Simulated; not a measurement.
# Monolayer Ta2CCl2 (M2XT2-hcp type, a generated structure): what a tunnelling microscope would see, part 2 of 3

The task: relax monolayer Ta2CCl2 (M2XT2-hcp type, a generated structure) and compute the vacuum tail of its states by energy, as an STM tip samples it.

DFT PBE+D3(BJ), scalar-relativistic, plane waves, PAW. Earlier steps stand in the parts before.

## (4) Relaxing the atoms

The input, input.yaml:

```yaml
crystal:
  lattice:
    - [3.1204927066, 0.0, 0.0]
    - [-1.5602463533, 2.7024259563, 0.0]
    - [0.0, 0.0, 26.2090924869]
  atoms:
    - { symbol: Ta, position: [0.3333333333, 0.6666666667, 0.5494082907] }
    - { symbol: Ta, position: [0.6666666667, 0.3333333333, 0.4505917048] }
    - { symbol: C, position: [0.0, 0.0, 0.5000000014] }
    - { symbol: Cl, position: [0.0, 0.0, 0.6184530233] }
    - { symbol: Cl, position: [0.0, 0.0, 0.3815469767] }
basis:
  ecutwfc: 420.0
  fft_grid_basis: typed
kpoints:
  mp_grid: { grid: [9, 9, 1] }
hamiltonian:
  xc: pbe
  dispersion: d3bj
  pseudopotentials: { kind: paw }
scf:
  occupations: { method: gaussian, width: 0.05 }
output:
  forces: true
  eigenvalues: true
efield:
  axis: 3
  dipole_correction: true
  ramp_width: 0.04
relax:
  adjacent_minimum: "off"
  f_tol: 0.04
  max_steps: 40
```

Command:

```bash
$ dft run input.yaml --threads 1 --pin off --max-ram 2211MiB --backend cpu --events-out ev --progress --plain --runs-dir out
```

Output:

```text
Warning: RAYON_NUM_THREADS=1 ignored (pool sized by the plan → 1); use --threads N
Engine: dft, aarch64-unknown-linux-gnu
Pseudopotentials: kind: paw
Pseudopotential: Ta, paw, valence charge 13, recommended cutoff 420 eV (normal), Ta.paw
Pseudopotential: C, paw, valence charge 4, recommended cutoff 420 eV (normal), C.paw
Pseudopotential: Cl, paw, valence charge 7, recommended cutoff 420 eV (normal), Cl.paw
Functional definition: PBE
  parameter kappa = 0.804
  parameter beta = 0.06672455060314922
  exchange = pbe_x(kappa = kappa, mu = beta*pi^2/3)
  correlation = pbe_c(beta = beta)
Crystal: 5 atoms, lattice volume = 221.019 Å³
Basis set: ecut = 420 eV, 4299 PW (Γ), exchange–correlation on 48×48×360 points (8 copies of the dense FFT grid, shifted against one another)
Bands: 27, of which v1, the nominal top of the filled ones, is band 22 counted from 1 (21 counted from 0)
Symmetry: 6 space group operations
k-points: 12 of 81 (time reversal used)
Non-local potential: Ta, projectors of the file, l = 0: 3, l = 1: 2, l = 2: 2, l = 3: 1
Non-local potential: C, projectors of the file, l = 0: 2, l = 1: 2, l = 2: 1
Non-local potential: Cl, projectors of the file, l = 0: 2, l = 1: 2, l = 2: 2
PAW form: soft (Blöchl's): semilocal exchange-correlation on the pseudo side does not see the compensation charge
PAW one-centre angular grid: Ta, 590 points (default); XC on 64 Gauss nodes
PAW one-centre angular grid: C, 110 points (default); XC on 64 Gauss nodes
PAW one-centre angular grid: Cl, 110 points (default); XC on 64 Gauss nodes
Initial density: superposition of atomic densities (neutral atoms: chi_scale 0, normalization atom), corrected by the library's trained network
Initial wavefunctions: pseudopotential atomic-orbital guess
Functional: x = pbe(κ = 0.804, μ = 0.2195149727645171), c = pbe(β = 0.06672455060314922)
SCF iter   1: F=—  HF=-22280.214941 eV  |F-HF|=—  |Δ(HF+E_count)|=         —  Δρ=5.93e-3  dr2=2.20e-1  ethr=1.77e-3  p=-0.000 e·Å  D=-9.14e-9 V/Å  ΔV_dip=0.00 eV  dr2_dipole=5.32e-8  V_vac-E_F(+/−)=4.31/4.31 eV  ⟨swp⟩=8.5  Hψ=1841  notcnv=0
efield: sawtooth ramp at fractional position 0.9800 (placed from the atoms, in the widest stretch of the axis that holds none; the zero of the levels goes with the place), width 0.0400; the density the first Hamiltonian is built on has a dipole p = -0.000 e·Å; the dipole correction subtracts the counter field D = -9.14e-9 V/Å, which shifts the + side's vacuum level by +0.00 eV against the − side's; the planar-averaged density in the ramp window peaks in size at 4.4e-6 e/Å³
preconditioner: auto → LDOS  [insulator: Δε(μ)=0.137 eV  Ē_g=9.422 eV  σ=0.050 eV  W_gap=0.83  n_scr=16 (ndim 8)  ℏωp=13.2 eV  f_vac=0.638  D(μ)=1.15/eV (n_scr^D=8)  ε∞_Penn≈3.0  β→1.0]
SCF iter   2: F=—  HF=-22280.240796 eV  |F-HF|=—  |Δ(HF+E_count)|=   2.59e-2  Δρ=5.58e-3  dr2=3.33e-1  ethr=5.00e-4  p=-0.000 e·Å  D=-3.94e-5 V/Å  ΔV_dip=0.00 eV  dr2_dipole=3.11e-8  V_vac-E_F(+/−)=2.68/2.68 eV  ⟨swp⟩=4.2  Hψ=830  notcnv=0  defer=8
SCF iter   3: F=—  HF=-22280.175509 eV  |F-HF|=—  |Δ(HF+E_count)|=   6.53e-2  Δρ=1.06e-3  dr2=3.09e-3  ethr=5.00e-4  p=-0.000 e·Å  D=-1.68e-5 V/Å  ΔV_dip=0.00 eV  dr2_dipole=1.04e-8  V_vac-E_F(+/−)=3.34/3.34 eV  ⟨swp⟩=2.9  Hψ=520  notcnv=0  defer=8
SCF iter   4: F=—  HF=-22280.175135 eV  |F-HF|=—  |Δ(HF+E_count)|=   3.73e-4  Δρ=3.29e-4  dr2=4.13e-4  ethr=7.02e-6  p=-0.000 e·Å  D=-3.85e-6 V/Å  ΔV_dip=0.00 eV  dr2_dipole=5.67e-9  V_vac-E_F(+/−)=3.33/3.33 eV  ⟨swp⟩=2.1  Hψ=552  notcnv=0  defer=6
iter 5 did not close the SCF: its close was put off for the readings that it lacked (scf_convergence_deferred on its scf_iter line)
SCF iter   5: F=-22280.175195 eV  HF=-22280.175181 eV  |F-HF|=1.40e-5  |Δ(HF+E_count)|=   4.55e-5  Δρ=8.93e-5  dr2=1.09e-5  ethr=9.39e-7  p=-0.000 e·Å  D=-3.77e-7 V/Å  ΔV_dip=0.00 eV  dr2_dipole=1.92e-9  V_vac-E_F(+/−)=3.33/3.33 eV  ⟨swp⟩=2.0  Hψ=451  notcnv=0  defer=6
SCF iter   6: F=-22280.175200 eV  HF=-22280.175199 eV  |F-HF|=5.05e-7  |Δ(HF+E_count)|=   1.84e-5  Δρ=1.81e-5  dr2=9.47e-7  ethr=2.48e-8  p=0.000 e·Å  D=1.45e-6 V/Å  ΔV_dip=-0.00 eV  dr2_dipole=9.25e-10  V_vac-E_F(+/−)=3.33/3.33 eV  ⟨swp⟩=8.5  Hψ=1746  notcnv=0
SCF 1 converged in 6 iterations: F = -22280.175200 eV  dr2 = 9.47e-7
relax step   1: F+E_penalty+E_count = -22280.17519972 eV  Δ(F+E_penalty+E_count) = +0.000e0 eV  max|allowed force component| = 1.844e-2 eV/Å  Δτ_max = 0.0000 Å  (6 SCF iters, dr2 threshold 4.00e-5 eV, accepted)
Initial density: handed on by an earlier stage of this run
Initial wavefunctions: those handed on with the density
iter 1 solved again at ethr=2.15e-9 eV; its pass at ethr=3.10e-3 eV (dr2=9.46e-7 eV) is discarded
SCF iter   1: F=—  HF=-22280.175182 eV  |F-HF|=—  |Δ(HF+E_count)|=         —  Δρ=1.81e-5  dr2=9.46e-7  ethr=2.15e-9  p=0.000 e·Å  D=1.45e-6 V/Å  ΔV_dip=-0.00 eV  dr2_dipole=9.26e-10  V_vac-E_F(+/−)=3.33/3.33 eV  ⟨swp⟩=1.0  Hψ=936  notcnv=0
efield: sawtooth ramp at fractional position 0.9800 (handed on by an earlier solve), width 0.0400; the density the first Hamiltonian is built on has a dipole p = 0.000 e·Å; the dipole correction subtracts the counter field D = 1.45e-6 V/Å, which shifts the + side's vacuum level by -0.00 eV against the − side's; the planar-averaged density in the ramp window peaks in size at 2.4e-6 e/Å³
preconditioner: auto → LDOS  [insulator: Δε(μ)=0.058 eV  Ē_g=9.514 eV  σ=0.050 eV  W_gap=0.54  n_scr=16 (ndim 8)  ℏωp=13.2 eV  f_vac=0.640  D(μ)=3.12/eV (n_scr^D=12)  ε∞_Penn≈2.9  β→1.0]
SCF iter   2: F=—  HF=-22280.175200 eV  |F-HF|=—  |Δ(HF+E_count)|=   1.75e-5  Δρ=9.65e-6  dr2=1.97e-7  ethr=2.15e-9  p=0.000 e·Å  D=4.58e-7 V/Å  ΔV_dip=-0.00 eV  dr2_dipole=2.09e-10  V_vac-E_F(+/−)=3.33/3.33 eV  ⟨swp⟩=2.0  Hψ=559  notcnv=0
SCF iter   3: F=-22280.175200 eV  HF=-22280.175200 eV  |F-HF|=4.23e-8  |Δ(HF+E_count)|=   2.59e-7  Δρ=3.85e-6  dr2=5.69e-8  ethr=2.27e-10  p=0.000 e·Å  D=8.44e-7 V/Å  ΔV_dip=-0.00 eV  dr2_dipole=1.68e-10  V_vac-E_F(+/−)=3.33/3.33 eV  ⟨swp⟩=6.3  Hψ=1429  notcnv=0
SCF 2 converged in 3 iterations: F = -22280.175200 eV  dr2 = 5.69e-8
relax step   2: F+E_penalty+E_count = -22280.17520009 eV  Δ(F+E_penalty+E_count) = -3.692e-7 eV  max|allowed force component| = 1.848e-2 eV/Å  Δτ_max = 0.0000 Å  (3 SCF iters, accepted)
SCF converged after 3 iterations
Free energy (F): -22280.175200 eV
Harris-Foulkes:  -22280.175200 eV  (|F-HF|=4.23e-8)
Internal energy: -22280.171293 eV  (E = F + TS)
E sigma→0 (E₀):  -22280.173247 eV
Entropy (-TS):   -0.003907 eV (-0.781 meV/atom)
Fermi energy:    2.951154 eV
Dipole field:    D = -0.000016 V/Å  (p = -0.000019 e·Å, saw-weighted, corrected)
Work function:   Φ+ = 3.3265 eV   Φ− = 3.3261 eV
Levels:          The Fermi level and band energies are counted from a zero that moves with the ramp; work functions are not
--- Per-component energies (eV) ---
  E_band       = -785.821037
  E_kinetic    = 1149.648756
  E_local      = -49527.153269  (includes V_loc(G=0)·N_el)
  E_nonlocal   = 112.623876
  E_hartree    = 24210.856489
  E_xc         = -702.030663
  E_vxc        = -715.663286  (∫ρ·V_xc dr)
  E_paw        = -18211.274786  (= ΣΔE_a)
  E_vpaw       = -226.990140  (= ΣTr[D̂ρ^β])
  E_aug_tail   = 0.000503  (compensation charges beyond the density's cutoff)
  E_efield     = 0.000000  (sawtooth field / dipole correction)
  E_vefield    = 0.000000  (∫n·V_field dr)
  E_ewald      = 20688.798799
  E_disp       = -1.640998  (pairwise vdW)
  E_smearing   = -0.003907  (= −TS)
  E_closure    = -0.000000  (closes the sum)
  Σ components = -22280.175200   (vs F -22280.175200, Δ=0.00e0)
--- Forces (eV/Å), atoms counted from 1 ---
  atom   1  Ta    -0.00000000     0.00000000     0.00364283
  atom   2  Ta     0.00000000     0.00000000    -0.00365247
  atom   3  C      0.00000000     0.00000000     0.00001200
  atom   4  Cl     0.00000000     0.00000000    -0.01847513
  atom   5  Cl    -0.00000000     0.00000000     0.01848779
  max |Σ_I F_I| component: 1.50e-5 eV/Å
--- Band table (eV; the first three rows and the last of 12) ---
  k-point 0: bands = ["-66.0720", "-66.0495", "-33.0091", "-32.6564", "-32.3052", "-32.3052", "-32.2709", "-32.2709", "-15.8946", "-15.8198", "-10.3467", "-5.9558", "-4.0857", "-2.2468", "-1.6495", "-1.6495", "-1.4449", "-1.4449", "-0.9165", "-0.9165", "0.7597", "2.6249", "2.6249", "3.6069", "3.6069", "4.8196", "4.8684"]
  k-point 1: bands = ["-66.0674", "-66.0461", "-32.9893", "-32.6568", "-32.3720", "-32.3363", "-32.3252", "-32.2819", "-15.7675", "-15.7076", "-10.1896", "-5.6859", "-4.1051", "-2.3352", "-2.2653", "-1.9526", "-1.5784", "-1.5141", "-1.3147", "-1.1395", "0.9700", "1.8700", "2.8628", "3.4332", "3.7354", "4.7486", "5.0227"]
  k-point 2: bands = ["-66.0557", "-66.0377", "-32.9392", "-32.6750", "-32.5262", "-32.4924", "-32.3727", "-32.3126", "-15.4347", "-15.4067", "-9.7990", "-5.0738", "-4.1259", "-3.5886", "-3.3155", "-2.3739", "-1.8515", "-1.8351", "-1.7586", "-1.1304", "0.4852", "1.8177", "3.2241", "3.6222", "4.1068", "4.8338", "5.3535"]
  k-point 11: bands = ["-66.0225", "-66.0225", "-32.7857", "-32.7857", "-32.7663", "-32.6490", "-32.5835", "-32.5835", "-14.5475", "-14.5414", "-8.7595", "-4.8940", "-4.8940", "-4.5252", "-4.5252", "-3.7485", "-3.6205", "-2.6507", "-2.6507", "-1.4920", "1.9509", "1.9509", "4.5969", "4.8668", "4.8668", "5.7800", "5.7800"]
--- Relaxed structure (2 steps of the walk, 2 accepted, 0 SCFs on fresh bases) ---
  F+E_penalty+E_count = -22280.17520009 eV   max|allowed force component| = 1.848e-2 eV/Å
  atoms:
    - { symbol: Ta, position: [0.33333333333333326, 0.6666666666666666, 0.5494082906999999] }
    - { symbol: Ta, position: [0.6666666666666667, 0.33333333333333326, 0.45059170479999994] }
    - { symbol: C, position: [0.0, 0.0, 0.5000000013999999] }
    - { symbol: Cl, position: [0.0, 0.0, 0.6184530232999998] }
    - { symbol: Cl, position: [0.0, 0.0, 0.38154697669999993] }
```

Wall time 12 s (1 thread of Arm Neoverse V2, shared host); peak memory 0.42 GiB.

Step by step:

```csv
step,energy from step 1 (eV/cell),largest force component (eV/Å)
1,0.0000,0.0184
2,0.0000,0.0185
```

Step 1 is the start.

Read from this run: work function 3.33 eV.

## (5) Densities by energy window

The windows are in eV from the zero of bias; a denser mesh resolves them.

Changes to input.yaml since step 4:

```diff
@@ -15,3 +15,3 @@
 kpoints:
-  mp_grid: { grid: [9, 9, 1] }
+  mp_grid: { grid: [33, 33, 1] }
 hamiltonian:
@@ -25,2 +25,16 @@
   eigenvalues: true
+  band_densities:
+    - { e_range: [-2.0, -1.0] }
+    - { e_range: [-1.0, -0.5] }
+    - { e_range: [-0.5, -0.25] }
+    - { e_range: [-0.25, 0.0] }
+    - { e_range: [0.0, 0.25] }
+    - { e_range: [0.25, 0.5] }
+    - { e_range: [0.5, 1.0] }
+    - { e_range: [1.0, 1.5] }
+  band_residual_tolerance: 1.0e-05
+  write_potential: true
+  elf: true
+  write_density: true
+  volumetric_format: npy
 efield:
@@ -29,5 +43,7 @@
   ramp_width: 0.04
-relax:
-  adjacent_minimum: "off"
-  f_tol: 0.04
-  max_steps: 40
+checkpoint:
+  read: start.run
+  write: ck
+  compress: false
+  write_wavefunctions: false
+  write_every: 100000
```

Command:

```bash
$ dft run input.yaml --threads 1 --pin off --max-ram 2211MiB --backend cpu --events-out ev --progress --plain --runs-dir out
```

Output:

```text
Warning: RAYON_NUM_THREADS=1 ignored (pool sized by the plan → 1); use --threads N
[... 10 set-up lines as earlier in the session ...]
Crystal: 5 atoms, lattice volume = 221.019 Å³
Basis set: ecut = 420 eV, 4299 PW (Γ), exchange–correlation on 48×48×360 points (8 copies of the dense FFT grid, shifted against one another)
Bands: 27, of which v1, the nominal top of the filled ones, is band 22 counted from 1 (21 counted from 0)
[... 1 set-up line as earlier in the session ...]
k-points: 108 of 1089 (time reversal used)
[... 7 set-up lines as earlier in the session ...]
Initial density: read from a saved state, or passed on in memory by an earlier SCF of this step, an earlier step, the calling program or the single point that the run made first
[... 2 set-up lines as earlier in the session ...]
iter 1 solved again at ethr=1.82e-6 eV; its pass at ethr=3.10e-3 eV (dr2=7.99e-4 eV) is discarded
SCF iter   1: F=—  HF=-22280.178891 eV  |F-HF|=—  |Δ(HF+E_count)|=         —  Δρ=5.54e-4  dr2=7.38e-4  ethr=1.82e-6  p=0.000 e·Å  D=8.44e-7 V/Å  ΔV_dip=-0.00 eV  dr2_dipole=1.92e-10  V_vac-E_F(+/−)=3.35/3.35 eV  ⟨swp⟩=3.4  Hψ=24863  notcnv=0
efield: sawtooth ramp at fractional position 0.9800 (handed on by an earlier solve), width 0.0400; the density the first Hamiltonian is built on has a dipole p = 0.000 e·Å; the dipole correction subtracts the counter field D = 8.44e-7 V/Å, which shifts the + side's vacuum level by -0.00 eV against the − side's; the planar-averaged density in the ramp window peaks in size at 2.3e-6 e/Å³
preconditioner: auto → LDOS  [metal: Δε(μ)=0.030 eV  Ē_g=9.514 eV  σ=0.050 eV  W_gap=0.33  n_scr=16 (ndim 8)  ℏωp=13.2 eV  f_vac=0.640  D(μ)=1.99/eV (n_scr^D=10)  β→1.0]
SCF iter   2: F=—  HF=-22280.178651 eV  |F-HF|=—  |Δ(HF+E_count)|=   2.40e-4  Δρ=1.92e-4  dr2=8.50e-5  ethr=1.68e-6  p=0.000 e·Å  D=1.70e-7 V/Å  ΔV_dip=-0.00 eV  dr2_dipole=3.45e-11  V_vac-E_F(+/−)=3.38/3.38 eV  ⟨swp⟩=2.4  Hψ=5242  notcnv=0
SCF iter   3: F=—  HF=-22280.178566 eV  |F-HF|=—  |Δ(HF+E_count)|=   8.50e-5  Δρ=3.53e-5  dr2=3.59e-6  ethr=1.93e-7  p=0.000 e·Å  D=1.74e-7 V/Å  ΔV_dip=-0.00 eV  dr2_dipole=8.57e-12  V_vac-E_F(+/−)=3.38/3.38 eV  ⟨swp⟩=3.1  Hψ=6362  notcnv=0
SCF iter   4: F=—  HF=-22280.178566 eV  |F-HF|=—  |Δ(HF+E_count)|=   8.60e-7  Δρ=1.29e-5  dr2=5.94e-7  ethr=8.16e-9  p=-0.000 e·Å  D=-6.79e-8 V/Å  ΔV_dip=0.00 eV  dr2_dipole=1.78e-13  V_vac-E_F(+/−)=3.38/3.38 eV  ⟨swp⟩=2.2  Hψ=5239  notcnv=0
SCF iter   5: F=-22280.178566 eV  HF=-22280.178566 eV  |F-HF|=2.54e-8  |Δ(HF+E_count)|=   6.39e-8  Δρ=3.00e-6  dr2=2.22e-8  ethr=2.27e-10  p=0.000 e·Å  D=1.94e-8 V/Å  ΔV_dip=-0.00 eV  dr2_dipole=2.37e-13  V_vac-E_F(+/−)=3.38/3.38 eV  ⟨swp⟩=20.6  Hψ=31116  notcnv=0
SCF 1 converged in 5 iterations: F = -22280.178566 eV  dr2 = 2.22e-8
NSCF: frozen V_eff on 36 k-points
efield: sawtooth ramp at fractional position 0.9800 (kept from the solve that this one continues, or follows in the run), width 0.0400; the density the first Hamiltonian is built on has a dipole p = 0.000 e·Å; the dipole correction subtracts the counter field D = 1.94e-8 V/Å, which shifts the + side's vacuum level by -0.00 eV against the − side's; the planar-averaged density in the ramp window peaks in size at 2.3e-6 e/Å³
WARN: The output density's exchange-correlation potential varies sharply where the density is thin. Do not read a vacuum level from v_tot or v_xc, or from such a field of the output density. On a cell that repeats whose density bears no net charge and no dipole along the vacuum's axis use v_es (v_loc + v_h of the components); under efield.dipole_correction with no amplitude use v_es + v_field, which holds any external_charges[].barrier, or the levels of the report's work_function block, which leave it out; under a non-zero efield.amplitude the vacuum is tilted and has no level; on a cell that repeats and bears such a dipole with no correction it is tilted too, and efield.dipole_correction with no amplitude gives each side of its ramp a level where efield: is served; in a cell that repeats whose density bears a net charge (total_charge, or a fill off its count) it is curved and has none; of a slab under crystal.periodic whose density bears no net charge use v_es, which has a level on each side, short of where the two are joined; of another it falls or rises all the way out and has none; of a slab beside external_charges read slab_vacuum_level instead, which it has where they leave it neutral. The grid or the basis barely resolves most such structure, and the values can differ between equally converged runs; as a rule a tighter scf.convergence.dr2_threshold does not remove it. Where the density itself ripples (under the LDA too) a higher basis.ecutwfc lessens it. The files hold the spikes' plane waves up to the density's cutoff. Files: v_tot_of_output_density and the like, and their columns of v_z.tsv (output.write_potential); v_xc_of_output_density and the like, and their columns of v_comp_z.tsv (output.write_potential_components). Measured: with its Gaussian average of σ = 0.25 Å subtracted twice, the exchange-correlation potential is over 0.1 eV at 2 of the grid points where the equally averaged density (valence and model cores) is under 1e-3 e/Å³, and 0.103 eV at the most among them, at an averaged density of 1.2e-8 e/Å³. The input density's (outcome.potential() and, of a run that writes arrays, v_tot and v_xc) is over 0.1 eV, so measured, at 43 points of its own thin density, 0.127 eV at the most. See output.write_potential in the manual, Limitations
SCF converged after 5 iterations
Free energy (F): -22280.178566 eV
Harris-Foulkes:  -22280.178566 eV  (|F-HF|=2.54e-8)
Internal energy: -22280.176067 eV  (E = F + TS)
E sigma→0 (E₀):  -22280.177317 eV
Entropy (-TS):   -0.002500 eV (-0.500 meV/atom)
Fermi energy:    2.904905 eV
Dipole field:    D = -0.000001 V/Å  (p = -0.000001 e·Å, saw-weighted, corrected)
Work function:   Φ+ = 3.3793 eV   Φ− = 3.3793 eV
Levels:          The Fermi level and band energies are counted from a zero that moves with the ramp; work functions are not
--- Per-component energies (eV) ---
  E_band       = -786.645465
  E_kinetic    = 1149.552607
  E_local      = -49526.207624  (includes V_loc(G=0)·N_el)
  E_nonlocal   = 112.578479
  E_hartree    = 24210.003877
  E_xc         = -702.012935
  E_vxc        = -715.639519  (∫ρ·V_xc dr)
  E_paw        = -18211.248775  (= ΣΔE_a)
  E_vpaw       = -226.958725  (= ΣTr[D̂ρ^β])
  E_aug_tail   = 0.000503  (compensation charges beyond the density's cutoff)
  E_efield     = 0.000000  (sawtooth field / dipole correction)
  E_vefield    = -0.000000  (∫n·V_field dr)
  E_ewald      = 20688.798799
  E_disp       = -1.640998  (pairwise vdW)
  E_smearing   = -0.002500  (= −TS)
  E_closure    = -0.000000  (closes the sum)
  Σ components = -22280.178566   (vs F -22280.178566, Δ=0.00e0)
--- Forces (eV/Å), atoms counted from 1 ---
  atom   1  Ta     0.00000000     0.00000000     0.00546613
  atom   2  Ta     0.00000000     0.00000000    -0.00546430
  atom   3  C      0.00000000     0.00000000    -0.00000100
  atom   4  Cl    -0.00000000     0.00000000    -0.00277655
  atom   5  Cl     0.00000000    -0.00000000     0.00277618
  max |Σ_I F_I| component: 4.71e-7 eV/Å
--- Band table (eV; the first three rows and the last of 108) ---
  k-point 0: bands = ["-66.1003", "-66.0777", "-33.0250", "-32.6725", "-32.3379", "-32.3379", "-32.3036", "-32.3036", "-15.9044", "-15.8294", "-10.3613", "-5.9733", "-4.0960", "-2.2597", "-1.6657", "-1.6657", "-1.4569", "-1.4569", "-0.9290", "-0.9290", "0.7422", "2.5987", "2.5987", "3.5891", "3.5891", "4.8059", "4.8469"]
  k-point 1: bands = ["-66.0999", "-66.0775", "-33.0234", "-32.6724", "-32.3431", "-32.3395", "-32.3087", "-32.3044", "-15.8946", "-15.8209", "-10.3491", "-5.9522", "-4.0978", "-2.2608", "-1.7196", "-1.6572", "-1.5015", "-1.4629", "-0.9640", "-0.9491", "0.7621", "2.5215", "2.6157", "3.5679", "3.5996", "4.8301", "4.8590"]
  k-point 2: bands = ["-66.0989", "-66.0767", "-33.0189", "-32.6724", "-32.3585", "-32.3442", "-32.3238", "-32.3069", "-15.8657", "-15.7954", "-10.3131", "-5.8898", "-4.1028", "-2.2662", "-1.8743", "-1.6337", "-1.6296", "-1.4809", "-1.0630", "-1.0063", "0.8175", "2.3156", "2.6673", "3.5187", "3.6298", "4.7904", "4.8948"]
  k-point 107: bands = ["-66.0507", "-66.0507", "-32.8079", "-32.8079", "-32.7986", "-32.6815", "-32.6097", "-32.6097", "-14.5575", "-14.5514", "-8.7742", "-4.9042", "-4.9042", "-4.5344", "-4.5344", "-3.7623", "-3.6324", "-2.6640", "-2.6640", "-1.5103", "1.9270", "1.9270", "4.5750", "4.8485", "4.8485", "5.7632", "5.7632"]
--- Band densities, each state counted as filled ---
  window                                       electrons  max residual (eV)  cut levels
  e_range: [-2, -1]                             0.881543             3.4e-9           0
  e_range: [-1, -0.5]                           0.888889             3.5e-9           0
  e_range: [-0.5, -0.25]                        0.246097             3.2e-9           0
  e_range: [-0.25, 0]                           0.407713             4.9e-9           0
  e_range: [0, 0.25]                            0.595041             3.9e-6           0
  e_range: [0.25, 0.5]                          0.429752             3.2e-6           0
  e_range: [0.5, 1]                             0.984389             3.5e-6           0
  e_range: [1, 1.5]                             0.793388             3.5e-6           0
```

Run time: 82 s. Hardware: 1 thread of Arm Neoverse V2, shared host; peak memory 0.73 GiB.

From the log: work function 3.38 eV.

band_densities.tsv:

```
# window	n_electrons	max_residual_ev	n_cut_levels
# fermi_ev = 2.904905
# range_zeros_ev = 2.904905
# range_zeros_ev: from where a range's energies are measured, in spin up and in spin down where the run solves two channels
e_range_-2_-1	0.881543	3.417e-9	0
e_range_-1_-0.5	0.888889	3.496e-9	0
e_range_-0.5_-0.25	0.246097	3.174e-9	0
e_range_-0.25_0	0.407713	4.905e-9	0
e_range_0_0.25	0.595041	3.901e-6	0
e_range_0.25_0.5	0.429752	3.178e-6	0
e_range_0.5_1	0.984389	3.485e-6	0
e_range_1_1.5	0.793388	3.502e-6	0
```

(Part 2 of 3 ends here.)
